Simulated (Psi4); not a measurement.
**UOMP2/def2-SVPD (core potential, density fitting for correlation) run of InCl2O (SMILES [O][In]([Cl])[Cl])**

Aim: the vertical electron affinity of InCl2O at UOMP2/def2-SVPD (core potential, density fitting for correlation), from 2 runs. 

Program for the calculation: Psi4 1.11.

1 further run of the same task is left out (it didn't finish).

### 1 The structure to begin with

The species is InCl2O (4 atoms), meant as a doublet with charge 0. SMILES: `[O][In]([Cl])[Cl]`. The shape is that of a PBE0-D4/def2-TZVP optimisation.

Bond lengths: O1–In2 1.989 Å, In2–Cl3 2.293 Å, In2–Cl4 2.293 Å. Angles: O1–In2–Cl3 119.2°, O1–In2–Cl4 119.2°, Cl3–In2–Cl4 121.6°.

### 2 A single-point energy at UOMP2/def2-SVPD (core potential, density fitting for correlation)

Input file job.dat:

```
memory 2.2 GB

molecule molecule1 {
  0 2
  O
  In 1 R2
  Cl 2 R3 1 A3
  Cl 2 R4 1 A4 3 D4

  R2 = 1.989397
  R3 = 2.293486
  A3 = 119.18722
  R4 = 2.293431
  A4 = 119.19248
  D4 = -179.99447
  units angstrom
  symmetry c1
}

set globals {
  basis def2-SVPD
  reference uhf
  puream true
  e_convergence 1e-09
  d_convergence 1e-08
  scf_type pk
  num_frozen_docc 15
  maxiter 100
}

energy('omp2')
print_variables()
```

On the command line:

```
$ psi4 -i job.dat -o job.out -n 1
```

job.out:

```text
[...]
    !!!  WARNING: ECP capability is in beta. Please check occupations closely.  !!!
[...]
  Running in c1 symmetry.
[...]
  Nuclear repulsion =  286.555128827774297
[...]
  Multiplicity = 2
[...]
  Nalpha       = 32
  Nbeta        = 31
[...]
    Number of basis functions: 109
[...]
   @UHF iter   1: -1182.20892172348226   -1.22039e+00   7.42692e-03 DIIS/ADIIS
[...]
   @UHF iter  25: -1182.80382844347537   -8.48104e-11   9.17144e-09 DIIS
[...]
   @S^2 Observed:                7.638852111E-01
[...]
    Orbital Energies [Eh]
    ---------------------
    Alpha Occupied:
       1A   -104.815908     2A   -104.815893     3A    -20.630478
       4A    -10.576312     5A    -10.576302     6A     -8.050742
       7A     -8.050729     8A     -8.048463     9A     -8.048453
      10A     -8.048315    11A     -8.048305    12A     -5.477811
      13A     -3.739024    14A     -3.735395    15A     -3.732309
      16A     -1.327636    17A     -1.152284    18A     -1.150961
      19A     -1.123877    20A     -1.121345    21A     -1.109303
      22A     -1.067665    23A     -1.058258    24A     -0.648876
      25A     -0.616091    26A     -0.554181    27A     -0.544146
      28A     -0.512678    29A     -0.491500    30A     -0.481990
      31A     -0.479966    32A     -0.475783
[...]
  @UHF Final Energy: -1182.80382844347537
   => Energetics <=
    Nuclear Repulsion Energy =            286.5551288277742970
    One-Electron Energy =               -2279.0738154975038015
    Two-Electron Energy =                 809.7148582262541368
    Total Energy =                      -1182.8038284434753677
  UHF NO Occupations:
  HONO-2 :   30  A 1.9985182
  HONO-1 :   31  A 1.9960595
[...]
 Multipole Moments:
 ------------------------------------------------------------------------------------
     Multipole            Electronic (a.u.)      Nuclear  (a.u.)        Total (a.u.)
 ------------------------------------------------------------------------------------
 L = 1.  Multiply by 2.5417464519 to convert [e a0] to [Debye]
 Dipole X            :          0.0023434           -0.0022022            0.0001411
 Dipole Y            :          0.0019097           -0.0017176            0.0001921
 Dipole Z            :        -14.1065408           14.2815692            0.1750284
 Magnitude           :                                                    0.1750286
[...]
	Warning: cc_lambda option is changed to TRUE
	For this residual convergence, default PCG convergence is:     1.00e-07
[...]
	DF-SCS-MP2 Total Energy (a.u.)     : -1183.30170215633393
	DF-SOS-MP2 Total Energy (a.u.)     : -1183.29160106345057
[...]
	DF-SCS-OMP2 Total Energy (a.u.)    : -1183.30892113490791
	DF-SOS-OMP2 Total Energy (a.u.)    : -1183.25926290473512
	DF-SCS(N)-OMP2 Total Energy (a.u.) : -1183.05630256814266
[...]
	DF-OMP2 Total Energy (a.u.)        : -1183.33071162974193
[...]
```

It took 5.9 min on 1 thread of Intel Xeon Platinum 8259CL at 2.50GHz (Skylake/Cascade Lake), shared host; peak memory 0.46 GiB.

### 3 The singlet anion at the same level

Input file run.py:

```python
import numpy as np
from ase.calculators.psi4 import Psi4
from ase import Atoms

a = Atoms(['O', 'In', 'Cl', 'Cl'], positions=[
    [0.606300, 1.014000, 1.667600],
    [0.031700, 0.016000, 0.045400],
    [0.741600, -2.145000, -0.248200],
    [-1.324100, 1.054700, -1.485200],
])
calc = Psi4(atoms=a, method='omp2', basis='def2-SVPD', memory='2200MB', num_threads=1, charge=-1, multiplicity=1, label='cl2ino')
calc.psi4.set_options({'puream': True, 'e_convergence': 1e-09, 'd_convergence': 1e-08, 'scf_type': 'pk', 'num_frozen_docc': 15})
a.calc = calc

print(f'energy: {a.get_potential_energy():.6f} eV')
```

On the command line:

```
$ python run.py
```

cl2ino.dat:

```text
[...]
    !!!  WARNING: ECP capability is in beta. Please check occupations closely.  !!!
[...]
  Running in c1 symmetry.
[...]
  Nuclear repulsion =  286.555074893542837
[...]
  Multiplicity = 1
[...]
  Nalpha       = 32
  Nbeta        = 32
[...]
    Number of basis functions: 109
[...]
   @RHF iter   1: -1182.49294366804088   -1.48151e+00   7.57264e-03 ADIIS/DIIS
[...]
   @RHF iter  14: -1182.83618927548537   -2.20552e-11   8.64186e-09 DIIS
[...]
    Orbital Energies [Eh]
    ---------------------
    Doubly Occupied:
       1A   -104.641205     2A   -104.641189     3A    -20.286448
       4A    -10.402841     5A    -10.402830     6A     -7.877265
       7A     -7.877251     8A     -7.875330     9A     -7.875318
      10A     -7.875147    11A     -7.875135    12A     -5.246471
      13A     -3.507138    14A     -3.504461    15A     -3.497436
      16A     -0.952755    17A     -0.950347    18A     -0.947520
      19A     -0.894037    20A     -0.887427    21A     -0.872643
      22A     -0.859181    23A     -0.839102    24A     -0.412273
      25A     -0.350371    26A     -0.328244    27A     -0.324976
      28A     -0.315837    29A     -0.310329    30A     -0.193387
      31A     -0.188884    32A     -0.181207
[...]
  @RHF Final Energy: -1182.83618927548537
   => Energetics <=
    Nuclear Repulsion Energy =            286.5550748935428373
    One-Electron Energy =               -2292.3945650291298080
    Two-Electron Energy =                 823.0033008601014899
    Total Energy =                      -1182.8361892754853670
[...]
 Multipole Moments:
 ------------------------------------------------------------------------------------
     Multipole            Electronic (a.u.)      Nuclear  (a.u.)        Total (a.u.)
 ------------------------------------------------------------------------------------
 L = 1.  Multiply by 2.5417464519 to convert [e a0] to [Debye]
 Dipole X            :          3.4453867           -4.1223022           -0.6769155
 Dipole Y            :          5.9898097           -7.1651270           -1.1753172
 Dipole Z            :          9.7354526          -11.6460658           -1.9106132
 Magnitude           :                                                    2.3430809
[...]
	Warning: cc_lambda option is changed to TRUE
	For this residual convergence, default PCG convergence is:     1.00e-07
[...]
	DF-MP2 Total Energy (a.u.)         : -1183.45086429076400
[...]
	DF-MP2 Total Energy (a.u.)         : -1183.47438072784212
[...]
	DF-OMP2 Total Energy (a.u.)        : -1183.47438072781688
[...]
```

On the terminal:

```text
energy: -32203.978224 eV
```

Run time: 2.6 min. Hardware: 1 thread of Intel Xeon Platinum 8259CL at 2.50GHz (Skylake/Cascade Lake), shared host; peak memory 0.47 GiB.

### 4 Outcome

Level: UOMP2/def2-SVPD (core potential, density fitting for correlation), 15 core orbitals frozen.

| quantity | value |
| --- | --- |
| doublet InCl2O: total energy | -1183.33071 Eh |
| doublet InCl2O: HOMO energy (Hartree–Fock orbitals) (highest over α and β) | -12.79 eV |
| doublet InCl2O: LUMO energy (Hartree–Fock orbitals) (lowest over α and β) | 0.06 eV |
| doublet InCl2O: correlation energy (15 core orbitals frozen) | -526.9 mEh |
| doublet InCl2O: ⟨S²⟩ of the reference determinant | 0.764 |
| singlet anion: total energy | -1183.47438 Eh |
| singlet anion: HOMO energy (Hartree–Fock orbitals) | -4.93 eV |
| singlet anion: LUMO energy (Hartree–Fock orbitals) | 4.11 eV |
| singlet anion: HOMO–LUMO gap (to an unbound level, set by the basis) | 9.04 eV |
| singlet anion: correlation energy (15 core orbitals frozen) | -638.2 mEh |
| vertical electron affinity (to the singlet anion) | 3.909 eV |

At fixed nuclei the extra electron is bound by 3.91 eV (377 kJ/mol).
